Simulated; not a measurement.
# Hf: a trial structure relaxed, part 2 of 2

The task: take a trial cell of Hf to zero force and stress.

DFT PBE, scalar-relativistic, plane waves, PAW. Earlier steps stand in the parts before.

## (4) Full relaxation

The end of the coarse run is made exact in the group found at a tolerance of 0.06 Å and reduced to its primitive cell.

File input.yaml:

```yaml
crystal:
  lattice:
    - [4.0086585617, 0.0, 0.0]
    - [0.0, 4.0086585617, 0.0]
    - [0.0, 0.0, 11.5222278873]
  atoms:
    - { symbol: Hf, position: [0.5, 0.0, 0.7066937536] }
    - { symbol: Hf, position: [0.0, 0.5, 0.2933062464] }
    - { symbol: Hf, position: [0.5, 0.0, 0.1920289211] }
    - { symbol: Hf, position: [0.0, 0.5, 0.8079710789] }
    - { symbol: Hf, position: [0.5, 0.0, 0.4364485026] }
    - { symbol: Hf, position: [0.0, 0.5, 0.5635514974] }
    - { symbol: Hf, position: [0.5, 0.5, 0.0] }
    - { symbol: Hf, position: [0.0, 0.0, 0.0] }
basis:
  ecutwfc: 420
kpoints:
  mp_grid: { grid: [10, 10, 4] }
hamiltonian:
  xc: pbe
scf:
  occupations: { method: gaussian, width: 0.1 }
output:
  forces: true
  stress: true
  eigenvalues: true
relax:
  adjacent_minimum: "off"
  f_tol: 0.01
  max_steps: 80
  cell: { stress_tol: 0.05 }
```

On the command line:

```sh
$ dft run input.yaml --threads 1 --pin off --max-ram 2560MiB --backend cpu --events-out ev --progress --plain --runs-dir out
```

Standard output:

```text
Warning: RAYON_NUM_THREADS=1 ignored (pool sized by the plan → 1); use --threads N
Engine: dft, x86_64-unknown-linux-gnu
Pseudopotentials: kind: paw
Pseudopotential: Hf, paw, valence charge 26, recommended cutoff 420 eV (normal), Hf.paw
Functional definition: PBE
  parameter kappa = 0.804
  parameter beta = 0.06672455060314922
  exchange = pbe_x(kappa = kappa, mu = beta*pi^2/3)
  correlation = pbe_c(beta = beta)
Crystal: 8 atoms, lattice volume = 185.155 Å³
Basis set: ecut = 420 eV, 3631 PW (Γ), exchange–correlation on 54×54×160 points (8 copies of the dense FFT grid, shifted against one another)
Bands: 125, of which v1, the nominal top of the filled ones, is band 104 counted from 1 (103 counted from 0)
Symmetry: 16 space group operations
Space group: P4/nmm (ITA 129), of the structure as read, at distance tolerance 5.7e-5 Å
k-points: 63 of 400
Non-local potential: Hf, projectors of the file, l = 0: 3, l = 1: 2, l = 2: 2, l = 3: 3
PAW form: soft (Blöchl's): semilocal exchange-correlation on the pseudo side does not see the compensation charge
PAW one-centre angular grid: Hf, 590 points (default); XC on 64 Gauss nodes
Initial density: superposition of atomic densities (neutral atoms: chi_scale 0, normalization atom), corrected by the library's trained network
Initial wavefunctions: pseudopotential atomic-orbital guess
Functional: x = pbe(κ = 0.804, μ = 0.2195149727645171), c = pbe(β = 0.06672455060314922)
SCF iter   1: F=—  HF=-125768.152998 eV  |F-HF|=—  |Δ(HF+E_count)|=         —  Δρ=6.27e-3  dr2=2.72e-1  ethr=1.77e-3  ⟨swp⟩=4.6  Hψ=22571  notcnv=0  defer=43
preconditioner: auto → Kerker (q_TF=auto, 2.782 Å⁻¹)  [metal: Δε(μ)=0.003 eV  Ē_g=17.062 eV  σ=0.100 eV  W_gap=0.02  n_scr=74 (ndim 8)  ℏωp=37.8 eV  f_vac=0.000  D(μ)=7.29/eV (n_scr^D=56)]
SCF iter   2: F=—  HF=-125768.131653 eV  |F-HF|=—  |Δ(HF+E_count)|=   2.13e-2  Δρ=3.20e-3  dr2=3.42e-2  ethr=1.31e-4  ⟨swp⟩=1.0  Hψ=9075  notcnv=0  defer=84
SCF iter   3: F=—  HF=-125768.127724 eV  |F-HF|=—  |Δ(HF+E_count)|=   3.93e-3  Δρ=1.32e-3  dr2=5.90e-3  ethr=1.64e-5  ⟨swp⟩=2.0  Hψ=11655  notcnv=0  defer=84
SCF iter   4: F=—  HF=-125768.125842 eV  |F-HF|=—  |Δ(HF+E_count)|=   1.88e-3  Δρ=8.03e-4  dr2=4.06e-3  ethr=2.84e-6  ⟨swp⟩=2.0  Hψ=13568  notcnv=0  defer=84
SCF iter   5: F=—  HF=-125768.125463 eV  |F-HF|=—  |Δ(HF+E_count)|=   3.79e-4  Δρ=3.31e-4  dr2=6.46e-4  ethr=1.95e-6  ⟨swp⟩=1.6  Hψ=7258  notcnv=0  defer=84
SCF iter   6: F=—  HF=-125768.125381 eV  |F-HF|=—  |Δ(HF+E_count)|=   8.12e-5  Δρ=8.04e-5  dr2=4.89e-5  ethr=3.10e-7  ⟨swp⟩=2.0  Hψ=9179  notcnv=0  defer=84
SCF iter   7: F=—  HF=-125768.125368 eV  |F-HF|=—  |Δ(HF+E_count)|=   1.39e-5  Δρ=4.37e-5  dr2=5.91e-6  ethr=2.35e-8  ⟨swp⟩=2.0  Hψ=12973  notcnv=0  defer=89
SCF iter   8: F=—  HF=-125768.125362 eV  |F-HF|=—  |Δ(HF+E_count)|=   5.39e-6  Δρ=1.96e-5  dr2=1.24e-6  ethr=2.84e-9  ⟨swp⟩=2.2  Hψ=13779  notcnv=0  defer=89
SCF iter   9: F=-125768.125362 eV  HF=-125768.125362 eV  |F-HF|=3.77e-8  |Δ(HF+E_count)|=   6.66e-8  Δρ=4.85e-6  dr2=6.01e-8  ethr=4.81e-11  ⟨swp⟩=9.0  Hψ=43744  notcnv=0
SCF 1 converged in 9 iterations: F = -125768.125362 eV  dr2 = 6.01e-8
relax step   1: F+E_penalty+E_count = -125768.12536206 eV  Δ(F+E_penalty+E_count) = +0.000e0 eV  max|allowed force component| = 1.386e-1 eV/Å  Δτ_max = 0.0000 Å  P = -0.095 GPa  Ω = 185.155 Å³  (9 SCF iters, dr2 threshold 1.00e-7 eV, accepted)
[... 17 lines left out ...]
relax step   2: F+E_penalty+E_count = -125768.12462586 eV  Δ(F+E_penalty+E_count) = +7.362e-4 eV  max|allowed force component| = 2.047e-1 eV/Å  Δτ_max = 0.0420 Å  P = +0.312 GPa  Ω = 184.221 Å³  energy of the carried Pulay correction = +2.193e-4 eV  (9 SCF iters, dr2 threshold 8.00e-7 eV, rejected (line search))
[... 18 lines left out ...]
relax step   3: F+E_penalty+E_count = -125768.12948700 eV  Δ(F+E_penalty+E_count) = -4.125e-3 eV  max|allowed force component| = 2.008e-2 eV/Å  Δτ_max = 0.0205 Å  P = -0.034 GPa  Ω = 184.939 Å³  energy of the carried Pulay correction = +5.056e-5 eV  (14 SCF iters, accepted)
[... 12 lines left out ...]
relax step   4: F+E_penalty+E_count = -125768.12964868 eV  Δ(F+E_penalty+E_count) = -1.617e-4 eV  max|allowed force component| = 1.019e-2 eV/Å  Δτ_max = 0.0054 Å  P = +0.003 GPa  Ω = 184.852 Å³  energy of the carried Pulay correction = +7.085e-5 eV  (8 SCF iters, dr2 threshold 2.52e-8 eV, accepted)
[... 11 lines left out ...]
relax step   5: F+E_penalty+E_count = -125768.12966055 eV  Δ(F+E_penalty+E_count) = -1.187e-5 eV  max|allowed force component| = 7.234e-4 eV/Å  Δτ_max = 0.0012 Å  P = -0.003 GPa  Ω = 184.856 Å³  energy of the carried Pulay correction = +7.001e-5 eV  (7 SCF iters, dr2 threshold 6.49e-9 eV, accepted)
[... 8 lines left out ...]
relax step   6: F+E_penalty+E_count = -125768.12958699 eV  Δ(F+E_penalty+E_count) = +7.356e-5 eV  max|allowed force component| = 7.286e-4 eV/Å  Δτ_max = 0.0000 Å  P = -0.003 GPa  Ω = 184.856 Å³  stress off target by 4.79e-3 GPa  SCF on the basis re-selected at this cell (its energy is not comparable with the rows above)  (4 SCF iters)
basis re-selected at this cell: Δ(F+E_penalty+E_count) = +7.356e-5 eV, ΔP = -0.000 GPa vs the last step (what re-selecting the basis moved, of the pressure what is left beyond the Pulay correction that the steps carried, after the strain that the cell walked since its last selection, with what the two solves' SCF thresholds leave and, on support functions, any second-order correction that the steps lacked; it is no measure of the basis error at this ecutwfc). This SCF's stress stands 4.79e-3 GPa from its target on what of the cell is left free (relax.cell.stress_tol is 5.00e-2 GPa) and its largest allowed force component is 7.29e-4 eV/Å (relax.f_tol is 1.00e-2 eV/Å): within both
SCF converged after 4 iterations
Free energy (F): -125768.129587 eV
Harris-Foulkes:  -125768.129587 eV  (|F-HF|=5.82e-11)
Internal energy: -125768.089142 eV  (E = F + TS)
E sigma→0 (E₀):  -125768.109364 eV
Entropy (-TS):   -0.040445 eV (-5.056 meV/atom)
Fermi energy:    18.868498 eV
--- Per-component energies (eV) ---
  E_band       = 125.642113
  E_kinetic    = 3402.751577
  E_local      = -42547.517444  (includes V_loc(G=0)·N_el)
  E_nonlocal   = -9954.279911
  E_hartree    = 19992.492411
  E_xc         = -2402.352879
  E_vxc        = -2131.575067  (∫ρ·V_xc dr)
  E_paw        = -55423.930492  (= ΣΔE_a)
  E_vpaw       = 11371.278157  (= ΣTr[D̂ρ^β])
  E_aug_tail   = -0.000010  (compensation charges beyond the density's cutoff)
  E_ewald      = -38835.252393
  E_smearing   = -0.040445  (= −TS)
  E_closure    = 0.000000  (closes the sum)
  Σ components = -125768.129587   (vs F -125768.129587, Δ=0.00e0)
--- Forces (eV/Å), atoms counted from 1 ---
  atom   1  Hf     0.00000000     0.00000000    -0.00007058
  atom   2  Hf     0.00000000     0.00000000     0.00007058
  atom   3  Hf     0.00000000     0.00000000    -0.00072857
  atom   4  Hf     0.00000000     0.00000000     0.00072857
  atom   5  Hf     0.00000000     0.00000000    -0.00022526
  atom   6  Hf     0.00000000     0.00000000     0.00022526
  atom   7  Hf     0.00000000     0.00000000     0.00000000
  atom   8  Hf     0.00000000     0.00000000     0.00000000
  max |Σ_I F_I| component: 8.32e-17 eV/Å
--- Stress (GPa, compression-positive) ---
       -0.004788       0.000000       0.000000
        0.000000      -0.004788       0.000000
        0.000000       0.000000       0.000451
  P = ⅓ Tr σ = -0.0030 GPa (-0.030 kbar)
--- Band table (eV; the first three rows and the last of 63) ---
  k-point 0: bands = ["-43.0653", "-43.0637", "-42.8725", "-42.8368", "-42.6216", "-42.4853", "-42.4703", "-42.4417", "-11.9026", "-11.8702", "-11.8702", "-11.8259", "-11.7759", "-11.7759", "-11.7510", "-11.7510", "-11.7063", "-11.6788", "-11.5482", "-11.5482", "-11.4435", "-11.3259", "-11.3259", "-11.1479", "-11.1479", "-11.1383", "-11.0885", "-11.0761", "-11.0761", "-10.8457", "-10.7275", "-10.7275", "6.9366", "6.9389", "6.9459", "6.9459", "6.9471", "6.9471", "6.9498", "6.9499", "6.9570", "6.9575", "6.9685", "6.9685", "6.9685", "6.9685", "7.1168", "7.1340", "7.1340", "7.1422", "7.1439", "7.1459", "7.1491", "7.1491", "7.1608", "7.1806", "7.1806", "7.1817", "7.1838", "7.1838", "7.4348", "7.4456", "7.4459", "7.4459", "7.4594", "7.4769", "7.4769", "7.4874", "7.5018", "7.5018", "7.5058", "7.5091", "7.5091", "7.5164", "7.5164", "7.5170", "7.5191", "7.5191", "7.5204", "7.5204", "7.5234", "7.5273", "7.5273", "7.5338", "7.5376", "7.5459", "7.5542", "7.5542", "11.9782", "13.5457", "13.6213", "15.5207", "15.8109", "16.2726", "16.9943", "17.3366", "17.3838", "17.7077", "17.7077", "17.8611", "17.9946", "18.0043", "18.8838", "19.1088", "19.4682", "19.4682", "19.7912", "19.7912", "20.2956", "20.2956", "20.6428", "20.6467", "21.0323", "21.0938", "21.1000", "21.1000", "21.4402", "21.4603", "21.4603", "21.9491", "23.0654", "23.5812", "23.5812", "23.8061", "24.1562"]
[... 3 lines left out ...]
--- Relaxed structure (5 steps of the walk, 4 accepted, 1 SCFs on fresh bases) ---
  F+E_penalty+E_count = -125768.12958699 eV   max|allowed force component| = 7.286e-4 eV/Å   (the final SCF, on the basis selected at the relaxed cell)
  cell:  # Å, volume = 184.8560 Å³
    - [4.008475460397609, -2.1164826551570924e-36, 0.0]
    - [-2.1164826551570924e-36, 4.008475460397609, 0.0]
    - [0.0, 0.0, 11.50469611346424]
  atoms:
    - { symbol: Hf, position: [0.5, 2.521853947267716e-37, 0.7090449570983516] }
    - { symbol: Hf, position: [4.328205146705988e-36, 0.5, 0.2909550429016483] }
    - { symbol: Hf, position: [0.5, 3.2256271418540557e-37, 0.19145757260518917] }
    - { symbol: Hf, position: [-5.51289002425966e-37, 0.5, 0.8085424273948106] }
    - { symbol: Hf, position: [0.5, -1.1553609944459075e-36, 0.4371795541493439] }
    - { symbol: Hf, position: [5.454242258044132e-36, 0.5, 0.562820445850656] }
    - { symbol: Hf, position: [0.5, 0.5, -4.178727332997009e-34] }
    - { symbol: Hf, position: [-5.618456003447611e-36, 5.3369467256130756e-37, 1.1700436532391625e-34] }
```

Wall time 14 min (1 thread of Intel Xeon at 2.70GHz, shared host); peak memory 1.2 GiB.

Step by step:

```csv
step,E - E(step 1) (eV/cell),largest force component (eV/Å),pressure (GPa),volume (Å³)
1,0.0000,0.1386,-0.10,185.15
2,0.0007,0.2047,0.31,184.22
3,-0.0041,0.0201,-0.03,184.94
4,-0.0043,0.0102,0.00,184.85
5,-0.0043,0.0007,0.00,184.86
6,-0.0042,0.0007,0.00,184.86
```

Step 1 is the start. Step 6 repeats the geometry before it on a plane-wave basis chosen anew for that cell, so its energy need not be comparable with the rows above. Step 2 was tried and not accepted.

|  | before | after | change |
| --- | --- | --- | --- |
| a (Å) | 4.009 | 4.008 | 0.0 % |
| b (Å) | 4.009 | 4.008 | 0.0 % |
| c (Å) | 11.522 | 11.505 | -0.2 % |
| volume (Å³/atom) | 23.14 | 23.11 | -0.2 % |
| shortest distance (Å) | 2.816 | 2.827 | +0.4 % |
| space group (0.01 Å) | P4/nmm | P4/nmm | same |

Forces and stress were held to the start's 16 operations: a distortion of lower symmetry was not tested.

## (5) What came out

What follows sums up all 2 parts. Changes of volume or cell count from the first structure of part 1.

| quantity | value |
| --- | --- |
| symmetry at the end (tolerance 0.05 Å) | space group P4/nmm (No. 129) |
| conventional cell | a = 4.008 Å, b = 4.008 Å, c = 11.505 Å, α = 90.00°, β = 90.00°, γ = 90.00° |
| volume | 23.11 Å³/atom |
| energy over the standard state | +0.35 eV/atom |
| gap on the mesh | none (metal) |

In words: The symmetry goes from space group Cmme (No. 67) to space group P4/nmm (No. 129), and the volume per atom grows by 3.4 % from the first guess. It lies above the element's standard state, so it is metastable at best. No finished test with a distortion of lower symmetry is shown, so the end may be a saddle point. Spin-orbit coupling is left out for Hf.
